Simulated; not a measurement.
# LaC2: a trial structure relaxed, part 3 of 3

Where does this trial cell of LaC2 go when cell and atoms are let free?

DFT PBE, scalar-relativistic, plane waves, PAW. Earlier steps stand in the parts before.

### Step 4. Full relaxation

The end of the coarse run is made exact in the group found at a tolerance of 0.06 Å and reduced to its primitive cell.

File input.yaml:

```yaml
crystal:
  lattice:
    - [3.6574654402, 0.0, 0.0]
    - [-1.8287327201, 3.1674579847, 0.0]
    - [0.0, 0.0, 9.2142275239]
  atoms:
    - { symbol: La, position: [0.0, 0.0, 0.7419504089] }
    - { symbol: La, position: [0.0, 0.0, 0.2580495911] }
    - { symbol: C, position: [0.0, 0.0, 0.5] }
    - { symbol: C, position: [0.3333333333, 0.6666666667, 0.5] }
    - { symbol: C, position: [0.6666666667, 0.3333333333, 0.5] }
    - { symbol: C, position: [0.0, 0.0, 0.0] }
basis:
  ecutwfc: 420
kpoints:
  mp_grid: { grid: [12, 12, 4] }
hamiltonian:
  xc: pbe
scf:
  occupations: { method: gaussian, width: 0.1 }
output:
  forces: true
  stress: true
  eigenvalues: true
relax:
  adjacent_minimum: "off"
  f_tol: 0.01
  max_steps: 80
  cell: { stress_tol: 0.05 }
```

Launch:

```bash
> dft run input.yaml --threads 1 --pin off --max-ram 2560MiB --backend cpu --events-out ev --progress --plain --runs-dir out
```

The program printed:

```text
Warning: RAYON_NUM_THREADS=1 ignored (pool sized by the plan → 1); use --threads N
Engine: dft, x86_64-unknown-linux-gnu
Pseudopotentials: kind: paw
Pseudopotential: La, paw, valence charge 11, recommended cutoff 420 eV (normal), La.paw
Pseudopotential: C, paw, valence charge 4, recommended cutoff 420 eV (normal), C.paw
Functional definition: PBE
  parameter kappa = 0.804
  parameter beta = 0.06672455060314922
  exchange = pbe_x(kappa = kappa, mu = beta*pi^2/3)
  correlation = pbe_c(beta = beta)
Crystal: 6 atoms, lattice volume = 106.746 Å³
Basis set: ecut = 420 eV, 2071 PW (Γ), exchange–correlation on 50×50×128 points (8 copies of the dense FFT grid, shifted against one another)
Bands: 25, of which v1, the nominal top of the filled ones, is band 19 counted from 1 (18 counted from 0)
Symmetry: 24 space group operations
Space group: P6/mmm (ITA 191), of the structure as read, at distance tolerance 4.7e-5 Å
k-points: 57 of 576
Non-local potential: La, projectors of the file, l = 0: 3, l = 1: 2, l = 2: 2, l = 3: 3
Non-local potential: C, projectors of the file, l = 0: 2, l = 1: 2, l = 2: 1
PAW form: soft (Blöchl's): semilocal exchange-correlation on the pseudo side does not see the compensation charge
PAW one-centre angular grid: La, 590 points (default); XC on 64 Gauss nodes
PAW one-centre angular grid: C, 110 points (default); XC on 64 Gauss nodes
Initial density: superposition of atomic densities (neutral atoms: chi_scale 0, normalization atom), corrected by the library's trained network
Initial wavefunctions: pseudopotential atomic-orbital guess
Functional: x = pbe(κ = 0.804, μ = 0.2195149727645171), c = pbe(β = 0.06672455060314922)
SCF iter   1: F=—  HF=-13490.217076 eV  |F-HF|=—  |Δ(HF+E_count)|=         —  Δρ=1.31e-2  dr2=7.82e-1  ethr=1.77e-3  ⟨swp⟩=5.0  Hψ=6749  notcnv=0
preconditioner: auto → Kerker (q_TF=auto, 2.297 Å⁻¹)  [metal: Δε(μ)=0.013 eV  Ē_g=10.116 eV  σ=0.100 eV  W_gap=0.07  n_scr=24 (ndim 8)  ℏωp=21.0 eV  f_vac=0.000  D(μ)=3.30/eV (n_scr^D=24)]
SCF iter   2: F=—  HF=-13490.164158 eV  |F-HF|=—  |Δ(HF+E_count)|=   5.29e-2  Δρ=5.66e-3  dr2=2.24e-1  ethr=1.77e-3  ⟨swp⟩=2.8  Hψ=2132  notcnv=0  defer=15
SCF iter   3: F=—  HF=-13490.148615 eV  |F-HF|=—  |Δ(HF+E_count)|=   1.55e-2  Δρ=2.03e-3  dr2=6.84e-3  ethr=5.91e-4  ⟨swp⟩=2.3  Hψ=1663  notcnv=0  defer=20
SCF iter   4: F=—  HF=-13490.148466 eV  |F-HF|=—  |Δ(HF+E_count)|=   1.48e-4  Δρ=9.08e-4  dr2=2.09e-3  ethr=1.80e-5  ⟨swp⟩=2.3  Hψ=1902  notcnv=0  defer=20
SCF iter   5: F=—  HF=-13490.148273 eV  |F-HF|=—  |Δ(HF+E_count)|=   1.93e-4  Δρ=2.54e-4  dr2=3.76e-4  ethr=5.49e-6  ⟨swp⟩=2.1  Hψ=1892  notcnv=0  defer=20
SCF iter   6: F=—  HF=-13490.148250 eV  |F-HF|=—  |Δ(HF+E_count)|=   2.34e-5  Δρ=1.01e-4  dr2=3.19e-5  ethr=9.90e-7  ⟨swp⟩=2.1  Hψ=1910  notcnv=0  defer=20
SCF iter   7: F=—  HF=-13490.148226 eV  |F-HF|=—  |Δ(HF+E_count)|=   2.40e-5  Δρ=3.96e-5  dr2=3.87e-6  ethr=8.41e-8  ⟨swp⟩=2.4  Hψ=1934  notcnv=0  defer=42
SCF iter   8: F=—  HF=-13490.148225 eV  |F-HF|=—  |Δ(HF+E_count)|=   2.98e-7  Δρ=1.23e-5  dr2=4.46e-7  ethr=1.02e-8  ⟨swp⟩=2.0  Hψ=1862  notcnv=0  defer=42
SCF iter   9: F=-13490.148225 eV  HF=-13490.148225 eV  |F-HF|=1.22e-8  |Δ(HF+E_count)|=   1.60e-8  Δρ=3.85e-6  dr2=3.97e-8  ethr=2.63e-10  ⟨swp⟩=9.8  Hψ=6572  notcnv=0
SCF 1 converged in 9 iterations: F = -13490.148225 eV  dr2 = 3.97e-8
relax step   1: F+E_penalty+E_count = -13490.14822529 eV  Δ(F+E_penalty+E_count) = +0.000e0 eV  max|allowed force component| = 4.363e-1 eV/Å  Δτ_max = 0.0000 Å  P = -1.795 GPa  Ω = 106.746 Å³  (9 SCF iters, dr2 threshold 1.00e-7 eV, accepted)
Crystal: 6 atoms, lattice volume = 103.362 Å³
Basis set: ecut = 420 eV, 1963 PW (Γ), exchange–correlation on 50×50×128 points (8 copies of the dense FFT grid, shifted against one another)
Initial density: handed on by an earlier stage of this run
Initial wavefunctions: those handed on with the density
SCF iter   1: F=—  HF=-13490.693512 eV  |F-HF|=—  |Δ(HF+E_count)|=         —  Δρ=4.49e-2  dr2=1.06e1  ethr=3.10e-3  ⟨swp⟩=11.0  Hψ=8317  notcnv=0
preconditioner: auto → Kerker (q_TF=auto, 2.309 Å⁻¹)  [metal: Δε(μ)=0.005 eV  Ē_g=10.099 eV  σ=0.100 eV  W_gap=0.03  n_scr=24 (ndim 8)  ℏωp=21.3 eV  f_vac=0.000  D(μ)=4.31/eV (n_scr^D=36)]
SCF iter   2: F=—  HF=-13490.312838 eV  |F-HF|=—  |Δ(HF+E_count)|=   3.81e-1  Δρ=1.79e-2  dr2=1.96e0  ethr=3.10e-3  ⟨swp⟩=2.1  Hψ=2258  notcnv=0  defer=23
SCF iter   3: F=—  HF=-13490.221022 eV  |F-HF|=—  |Δ(HF+E_count)|=   9.18e-2  Δρ=2.24e-3  dr2=9.96e-3  ethr=3.10e-3  ⟨swp⟩=2.4  Hψ=1589  notcnv=0  defer=23
SCF iter   4: F=—  HF=-13490.222400 eV  |F-HF|=—  |Δ(HF+E_count)|=   1.38e-3  Δρ=8.35e-4  dr2=9.65e-4  ethr=2.62e-5  ⟨swp⟩=2.1  Hψ=2228  notcnv=0  defer=44
SCF iter   5: F=—  HF=-13490.222474 eV  |F-HF|=—  |Δ(HF+E_count)|=   7.39e-5  Δρ=2.54e-4  dr2=1.58e-4  ethr=2.54e-6  ⟨swp⟩=2.0  Hψ=1883  notcnv=0  defer=44
SCF iter   6: F=—  HF=-13490.222478 eV  |F-HF|=—  |Δ(HF+E_count)|=   3.99e-6  Δρ=1.12e-4  dr2=4.01e-5  ethr=4.15e-7  ⟨swp⟩=2.1  Hψ=1862  notcnv=0  defer=44
SCF iter   7: F=—  HF=-13490.222475 eV  |F-HF|=—  |Δ(HF+E_count)|=   3.07e-6  Δρ=4.16e-5  dr2=2.35e-6  ethr=1.05e-7  ⟨swp⟩=2.1  Hψ=1909  notcnv=0  defer=44
SCF iter   8: F=-13490.222475 eV  HF=-13490.222475 eV  |F-HF|=1.25e-7  |Δ(HF+E_count)|=   1.20e-7  Δρ=9.02e-6  dr2=2.35e-7  ethr=1.58e-9  ⟨swp⟩=10.9  Hψ=7722  notcnv=0
SCF 2 converged in 8 iterations: F = -13490.222475 eV  dr2 = 2.35e-7
relax step   2: F+E_penalty+E_count = -13490.22247496 eV  Δ(F+E_penalty+E_count) = -7.425e-2 eV  max|allowed force component| = 1.564e-1 eV/Å  Δτ_max = 0.0541 Å  P = +0.317 GPa  Ω = 103.362 Å³  energy of the carried Pulay correction = +3.553e-3 eV  (8 SCF iters, dr2 threshold 6.00e-7 eV, accepted)
Crystal: 6 atoms, lattice volume = 103.540 Å³
Basis set: ecut = 420 eV, 1961 PW (Γ), exchange–correlation on 50×50×128 points (8 copies of the dense FFT grid, shifted against one another)
SCF iter   1: F=—  HF=-13490.309483 eV  |F-HF|=—  |Δ(HF+E_count)|=         —  Δρ=1.81e-2  dr2=1.74e0  ethr=3.10e-3  ⟨swp⟩=10.8  Hψ=6596  notcnv=0
preconditioner: auto → Kerker (q_TF=auto, 2.309 Å⁻¹)  [metal: Δε(μ)=0.044 eV  Ē_g=10.100 eV  σ=0.100 eV  W_gap=0.24  n_scr=24 (ndim 8)  ℏωp=21.3 eV  f_vac=0.000  D(μ)=3.34/eV (n_scr^D=24)]
SCF iter   2: F=—  HF=-13490.243674 eV  |F-HF|=—  |Δ(HF+E_count)|=   6.58e-2  Δρ=7.13e-3  dr2=3.30e-1  ethr=3.10e-3  ⟨swp⟩=1.6  Hψ=1923  notcnv=0
SCF iter   3: F=—  HF=-13490.227982 eV  |F-HF|=—  |Δ(HF+E_count)|=   1.57e-2  Δρ=9.10e-4  dr2=1.07e-3  ethr=8.69e-4  ⟨swp⟩=2.1  Hψ=1532  notcnv=0  defer=7
SCF iter   4: F=—  HF=-13490.228219 eV  |F-HF|=—  |Δ(HF+E_count)|=   2.37e-4  Δρ=3.18e-4  dr2=4.17e-4  ethr=2.82e-6  ⟨swp⟩=2.0  Hψ=1911  notcnv=0  defer=7
SCF iter   5: F=—  HF=-13490.228204 eV  |F-HF|=—  |Δ(HF+E_count)|=   1.51e-5  Δρ=1.19e-4  dr2=5.87e-5  ethr=1.10e-6  ⟨swp⟩=1.8  Hψ=1573  notcnv=0  defer=11
SCF iter   6: F=—  HF=-13490.228201 eV  |F-HF|=—  |Δ(HF+E_count)|=   3.10e-6  Δρ=6.44e-5  dr2=6.05e-6  ethr=1.55e-7  ⟨swp⟩=2.6  Hψ=2140  notcnv=0  defer=11
SCF iter   7: F=—  HF=-13490.228201 eV  |F-HF|=—  |Δ(HF+E_count)|=   3.26e-7  Δρ=2.13e-5  dr2=1.01e-6  ethr=1.59e-8  ⟨swp⟩=2.0  Hψ=1906  notcnv=0  defer=11
SCF iter   8: F=-13490.228201 eV  HF=-13490.228201 eV  |F-HF|=9.48e-9  |Δ(HF+E_count)|=   1.10e-7  Δρ=5.24e-6  dr2=5.15e-8  ethr=1.58e-9  ⟨swp⟩=9.8  Hψ=7313  notcnv=0
SCF 3 converged in 8 iterations: F = -13490.228201 eV  dr2 = 5.15e-8
relax step   3: F+E_penalty+E_count = -13490.22820080 eV  Δ(F+E_penalty+E_count) = -5.726e-3 eV  max|allowed force component| = 8.638e-2 eV/Å  Δτ_max = 0.0261 Å  P = +0.125 GPa  Ω = 103.540 Å³  energy of the carried Pulay correction = +3.362e-3 eV  (8 SCF iters, dr2 threshold 6.00e-7 eV, accepted)
[... 11 lines left out ...]
relax step   4: F+E_penalty+E_count = -13490.23116372 eV  Δ(F+E_penalty+E_count) = -2.963e-3 eV  max|allowed force component| = 1.375e-2 eV/Å  Δτ_max = 0.0018 Å  P = +0.311 GPa  Ω = 103.813 Å³  energy of the carried Pulay correction = +3.073e-3 eV  (6 SCF iters, dr2 threshold 6.00e-7 eV, accepted)
[... 11 lines left out ...]
relax step   5: F+E_penalty+E_count = -13490.23082109 eV  Δ(F+E_penalty+E_count) = +3.426e-4 eV  max|allowed force component| = 1.368e-2 eV/Å  Δτ_max = 0.0033 Å  P = -0.099 GPa  Ω = 104.581 Å³  energy of the carried Pulay correction = +2.259e-3 eV  (6 SCF iters, dr2 threshold 3.90e-7 eV, accepted)
[... 10 lines left out ...]
relax step   6: F+E_penalty+E_count = -13490.23113048 eV  Δ(F+E_penalty+E_count) = -3.094e-4 eV  max|allowed force component| = 1.117e-3 eV/Å  Δτ_max = 0.0013 Å  P = -0.001 GPa  Ω = 104.368 Å³  energy of the carried Pulay correction = +2.484e-3 eV  (6 SCF iters, dr2 threshold 2.84e-8 eV, accepted)
[... 11 lines left out ...]
relax step   7: F+E_penalty+E_count = -13490.22898781 eV  Δ(F+E_penalty+E_count) = +2.143e-3 eV  max|allowed force component| = 5.550e-4 eV/Å  Δτ_max = 0.0000 Å  P = -0.027 GPa  Ω = 104.368 Å³  stress off target by 6.38e-2 GPa  SCF on the basis re-selected at this cell (its energy is not comparable with the rows above)  (6 SCF iters)
[... 12 lines left out ...]
relax step   8: F+E_penalty+E_count = -13490.22903141 eV  Δ(F+E_penalty+E_count) = -4.360e-5 eV  max|allowed force component| = 3.165e-5 eV/Å  Δτ_max = 0.0003 Å  P = +0.001 GPa  Ω = 104.338 Å³  energy of the carried Pulay correction = +3.740e-5 eV  (6 SCF iters, dr2 threshold 1.02e-8 eV, accepted)
iter 1 solved again at ethr=5.80e-8 eV; its pass at ethr=3.10e-3 eV (dr2=2.20e-5 eV) is discarded
SCF iter   1: F=—  HF=-13490.228932 eV  |F-HF|=—  |Δ(HF+E_count)|=         —  Δρ=1.66e-6  dr2=4.57e-9  ethr=5.80e-8  ⟨swp⟩=3.7  Hψ=11262  notcnv=0
preconditioner: auto → Kerker (q_TF=auto, 2.306 Å⁻¹)  [metal: Δε(μ)=0.026 eV  Ē_g=10.108 eV  σ=0.100 eV  W_gap=0.14  n_scr=24 (ndim 8)  ℏωp=21.2 eV  f_vac=0.000  D(μ)=4.07/eV (n_scr^D=36)]
SCF iter   2: F=—  HF=-13490.228993 eV  |F-HF|=—  |Δ(HF+E_count)|=   6.12e-5  Δρ=1.04e-6  dr2=1.10e-9  ethr=1.20e-11  ⟨swp⟩=3.0  Hψ=3603  notcnv=0
SCF iter   3: F=—  HF=-13490.228993 eV  |F-HF|=—  |Δ(HF+E_count)|=  3.07e-10  Δρ=4.59e-7  dr2=5.18e-10  ethr=2.91e-12  ⟨swp⟩=1.1  Hψ=1442  notcnv=0
SCF iter   4: F=—  HF=-13490.228993 eV  |F-HF|=—  |Δ(HF+E_count)|=  2.00e-11  Δρ=2.87e-7  dr2=1.49e-10  ethr=1.36e-12  ⟨swp⟩=2.0  Hψ=1894  notcnv=0
iter 5 did not close the SCF: its close was put off for the readings that it lacked (scf_convergence_deferred on its scf_iter line)
SCF iter   5: F=-13490.228993 eV  HF=-13490.228993 eV  |F-HF|=2.91e-11  |Δ(HF+E_count)|=  1.82e-12  Δρ=1.97e-7  dr2=4.73e-11  ethr=1.00e-12  ⟨swp⟩=1.0  Hψ=1425  notcnv=0
iter 6 did not close the SCF: its close was put off for the readings that it lacked (scf_convergence_deferred on its scf_iter line)
SCF iter   6: F=-13490.228993 eV  HF=-13490.228993 eV  |F-HF|=1.82e-12  |Δ(HF+E_count)|=  5.46e-12  Δρ=7.16e-8  dr2=4.82e-12  ethr=1.00e-12  ⟨swp⟩=1.0  Hψ=1425  notcnv=0
iter 7 did not close the SCF: its close was put off for the readings that it lacked (scf_convergence_deferred on its scf_iter line)
SCF iter   7: F=-13490.228993 eV  HF=-13490.228993 eV  |F-HF|=0.00e0  |Δ(HF+E_count)|=  1.82e-12  Δρ=1.47e-8  dr2=1.99e-13  ethr=1.00e-12  ⟨swp⟩=1.0  Hψ=1425  notcnv=0
iter 8 did not close the SCF: its close was put off for the readings that it lacked (scf_convergence_deferred on its scf_iter line)
SCF iter   8: F=-13490.228993 eV  HF=-13490.228993 eV  |F-HF|=0.00e0  |Δ(HF+E_count)|=  7.28e-12  Δρ=1.79e-9  dr2=1.86e-15  ethr=1.00e-12  ⟨swp⟩=1.0  Hψ=1425  notcnv=0
SCF iter   9: F=-13490.228993 eV  HF=-13490.228993 eV  |F-HF|=1.64e-11  |Δ(HF+E_count)|=  3.64e-12  Δρ=8.85e-10  dr2=9.76e-16  ethr=1.00e-12  ⟨swp⟩=1.8  Hψ=3413  notcnv=0
SCF 9 converged in 9 iterations: F = -13490.228993 eV  dr2 = 9.76e-16
relax step   9: F+E_penalty+E_count = -13490.22899272 eV  Δ(F+E_penalty+E_count) = +3.869e-5 eV  max|allowed force component| = 3.959e-6 eV/Å  Δτ_max = 0.0000 Å  P = +0.001 GPa  Ω = 104.338 Å³  stress off target by 5.81e-3 GPa  SCF on the basis re-selected at this cell (its energy is not comparable with the rows above)  (9 SCF iters)
basis re-selected at this cell: Δ(F+E_penalty+E_count) = +3.869e-5 eV, ΔP = -0.000 GPa vs the last step (what re-selecting the basis moved, of the pressure what is left beyond the Pulay correction that the steps carried, after the strain that the cell walked since its last selection, with what the two solves' SCF thresholds leave and, on support functions, any second-order correction that the steps lacked; it is no measure of the basis error at this ecutwfc). This SCF's stress stands 5.81e-3 GPa from its target on what of the cell is left free (relax.cell.stress_tol is 5.00e-2 GPa) and its largest allowed force component is 3.96e-6 eV/Å (relax.f_tol is 1.00e-2 eV/Å): within both
SCF converged after 9 iterations
Free energy (F): -13490.228993 eV
Harris-Foulkes:  -13490.228993 eV  (|F-HF|=1.64e-11)
Internal energy: -13490.208633 eV  (E = F + TS)
E sigma→0 (E₀):  -13490.218813 eV
Entropy (-TS):   -0.020360 eV (-3.393 meV/atom)
Fermi energy:    9.919366 eV
--- Per-component energies (eV) ---
  E_band       = -48.252530
  E_kinetic    = 712.194343
  E_local      = -1327.579428  (includes V_loc(G=0)·N_el)
  E_nonlocal   = 306.966948
  E_hartree    = 466.955353
  E_xc         = -465.013174
  E_vxc        = -525.615326  (∫ρ·V_xc dr)
  E_paw        = -11226.377665  (= ΣΔE_a)
  E_vpaw       = -148.129782  (= ΣTr[D̂ρ^β])
  E_aug_tail   = 0.000011  (compensation charges beyond the density's cutoff)
  E_ewald      = -1957.355020
  E_smearing   = -0.020360  (= −TS)
  E_closure    = 0.000000  (closes the sum)
  Σ components = -13490.228993   (vs F -13490.228993, Δ=0.00e0)
--- Forces (eV/Å), atoms counted from 1 ---
  atom   1  La     0.00000000     0.00000000     0.00000396
  atom   2  La     0.00000000     0.00000000    -0.00000396
  atom   3  C      0.00000000    -0.00000000     0.00000000
  atom   4  C      0.00000000     0.00000000     0.00000000
  atom   5  C      0.00000000    -0.00000000     0.00000000
  atom   6  C      0.00000000    -0.00000000     0.00000000
  max |Σ_I F_I| component: 1.85e-17 eV/Å
--- Stress (GPa, compression-positive) ---
       -0.001180      -0.000000       0.000000
        0.000000      -0.001180       0.000000
        0.000000       0.000000       0.005810
  P = ⅓ Tr σ = 0.0011 GPa (0.011 kbar)
--- Band table (eV; the first three rows and the last of 57) ---
  k-point 0: bands = ["-22.2204", "-22.2021", "-7.8553", "-6.6323", "-5.4469", "-5.4469", "-5.4070", "-5.4070", "-3.7671", "2.1536", "5.0114", "5.4457", "5.4991", "6.3488", "6.3488", "6.7149", "6.7149", "7.2866", "9.2097", "10.3421", "10.3421", "10.8808", "11.2018", "11.3065", "12.0489"]
  k-point 1: bands = ["-22.2179", "-22.2046", "-7.7867", "-6.7757", "-5.4416", "-5.4416", "-5.4124", "-5.4124", "-3.6174", "1.9586", "4.5862", "5.4991", "5.9241", "6.3568", "6.3568", "6.7148", "6.7148", "7.7087", "9.2981", "10.3050", "10.3050", "10.5509", "10.9818", "11.1987", "12.0140"]
  k-point 2: bands = ["-22.2135", "-22.2090", "-7.6985", "-6.9323", "-5.4322", "-5.4322", "-5.4220", "-5.4220", "-3.4695", "1.7616", "4.4093", "5.4991", "6.0991", "6.3648", "6.3648", "6.7147", "6.7147", "8.4270", "9.3510", "9.9283", "10.2681", "10.2681", "10.7938", "11.1959", "11.9859"]
  k-point 56: bands = ["-22.0202", "-22.0177", "-6.8943", "-6.6432", "-6.4169", "-6.4169", "-6.3467", "-6.3467", "-1.0652", "-1.0652", "-0.2886", "2.4289", "7.5133", "7.5133", "8.8011", "8.8629", "8.8629", "9.1286", "9.1286", "9.2168", "10.1343", "11.9776", "11.9776", "12.1906", "12.1906"]
--- Relaxed structure (7 steps of the walk, 7 accepted, 2 SCFs on fresh bases) ---
  F+E_penalty+E_count = -13490.22899272 eV   max|allowed force component| = 3.959e-6 eV/Å   (the final SCF, on the basis selected at the relaxed cell)
  cell:  # Å, volume = 104.3379 Å³
    - [3.679699007379425, 0.0, 0.0]
    - [-1.8398495036897125, 3.1867128186709652, 0.0]
    - [0.0, 0.0, 8.897883357005476]
  atoms:
    - { symbol: La, position: [1.4469333395746882e-36, -6.1648141217087e-35, 0.7506669403216313] }
    - { symbol: La, position: [1.9899557107956774e-35, -2.3645862384636107e-35, 0.24933305967836886] }
    - { symbol: C, position: [-3.7549244034390637e-35, -8.698299377205426e-35, 0.5] }
    - { symbol: C, position: [0.3333333333333333, 0.6666666666666667, 0.5] }
    - { symbol: C, position: [0.6666666666666667, 0.3333333333333333, 0.5] }
    - { symbol: C, position: [-1.3705239291695024e-35, 3.969126900278207e-35, 3.922203171393676e-21] }
```

Run time: 3.2 min. Hardware: 1 thread of Intel Xeon at 2.50GHz (Skylake/Cascade Lake), shared host; peak memory 0.47 GiB.

The steps of the relaxation:

```
step  energy from step 1 (eV/cell)  largest force component (eV/Å)  pressure (GPa)  volume (Å³)
   1                        0.0000                          0.4363           -1.80       106.75
   2                       -0.0742                          0.1564            0.32       103.36
   3                       -0.0800                          0.0864            0.12       103.54
   4                       -0.0829                          0.0137            0.31       103.81
   5                       -0.0826                          0.0137           -0.10       104.58
   6                       -0.0829                          0.0011            0.00       104.37
   7                       -0.0808                          0.0006           -0.03       104.37
   8                       -0.0808                          0.0000            0.00       104.34
   9                       -0.0808                          0.0000            0.00       104.34
```

Step 1 is the start. Steps 7, 9 each repeat the geometry before them on a plane-wave basis chosen anew, so the energy can jump there without any move.

|  | before | after | change |
| --- | --- | --- | --- |
| a (Å) | 3.657 | 3.680 | +0.6 % |
| b (Å) | 3.657 | 3.680 | +0.6 % |
| c (Å) | 9.214 | 8.898 | -3.4 % |
| volume (Å³/atom) | 17.79 | 17.39 | -2.3 % |
| shortest distance (Å) | 2.112 | 2.124 | +0.6 % |
| space group (0.01 Å) | P6/mmm | P6/mmm | same |

Forces and stress were held to the start's 24 operations: a distortion of lower symmetry was not tested.

### Step 5. A further run, with the input changed

File input.yaml:

```yaml
crystal:
  lattice:
    - [3.6796990074, 0.0, 0.0]
    - [-1.8398495037, 3.1867128187, 0.0]
    - [0.0, 0.0, 8.897883357]
  atoms:
    - { symbol: La, position: [0.0, 0.0, 0.7506669403] }
    - { symbol: La, position: [0.0, 0.0, 0.2493330597] }
    - { symbol: C, position: [0.0, 0.0, 0.5] }
    - { symbol: C, position: [0.3333333333, 0.6666666667, 0.5] }
    - { symbol: C, position: [0.6666666667, 0.3333333333, 0.5] }
    - { symbol: C, position: [0.0, 0.0, 0.0] }
basis:
  ecutwfc: "520 ev"
kpoints:
  mp_grid: { grid: [12, 12, 4] }
hamiltonian:
  xc: pbe
scf:
  occupations: { method: gaussian, width: 0.1 }
  max_iter: 80
output:
  forces: true
  eigenvalues: true
  stress: true
```

Launch:

```bash
> dft run input.yaml --threads 1 --pin off --max-ram 2560MiB --backend cpu --events-out ev --progress --plain --runs-dir out
```

The program printed:

```text
Error: YAML parse error: error: line 14 column 12: unknown unit factor `ev` — a unit is read by its exact case: `eV` is a unit here, `ev` is not
  --> <input>:14:12
   |
12 |     - { symbol: C, position: [0.0, 0.0, 0.0] }
13 | basis:
14 |   ecutwfc: "520 ev"
   |            ^ unknown unit factor `ev` — a unit is read by its exact case: `eV` is a unit here, `ev` is not
15 | kpoints:
16 |   mp_grid: { grid: [12, 12, 4] }
   |
```

It took 0.05 s on 1 thread of Intel Xeon at 2.50GHz (Skylake/Cascade Lake), shared host; peak memory 0.026 GiB.

### Step 6. Why it ended so

Nothing was computed: the input was turned down at the start. Its message: «line 14 column 12: unknown unit factor `ev` — a unit is read by its exact case: `eV` is a unit here, `ev` is not»

In the input, basis.ecutwfc is 520 ev. A slip in the unit of the value.


### Step 7. What came out

What follows sums up all 3 parts. Changes of volume or cell count from the first structure of part 1.

| quantity | value |
| --- | --- |
| symmetry at the end (tolerance 0.05 Å) | space group P6/mmm (No. 191) |
| conventional cell | a = 3.680 Å, b = 3.680 Å, c = 8.898 Å, α = 90.00°, β = 90.00°, γ = 120.00° |
| volume | 17.39 Å³/atom |
| energy over the elements | +2.29 eV/atom |
| gap on the mesh | none (metal) |

In words: The space group P6/mmm (No. 191) is kept, and the volume per atom shrinks by 11.5 % from the first guess. With a positive formation energy it can't be a ground state. No finished test with a distortion of lower symmetry is shown, so the end may be a saddle point. Spin-orbit coupling is left out for La.
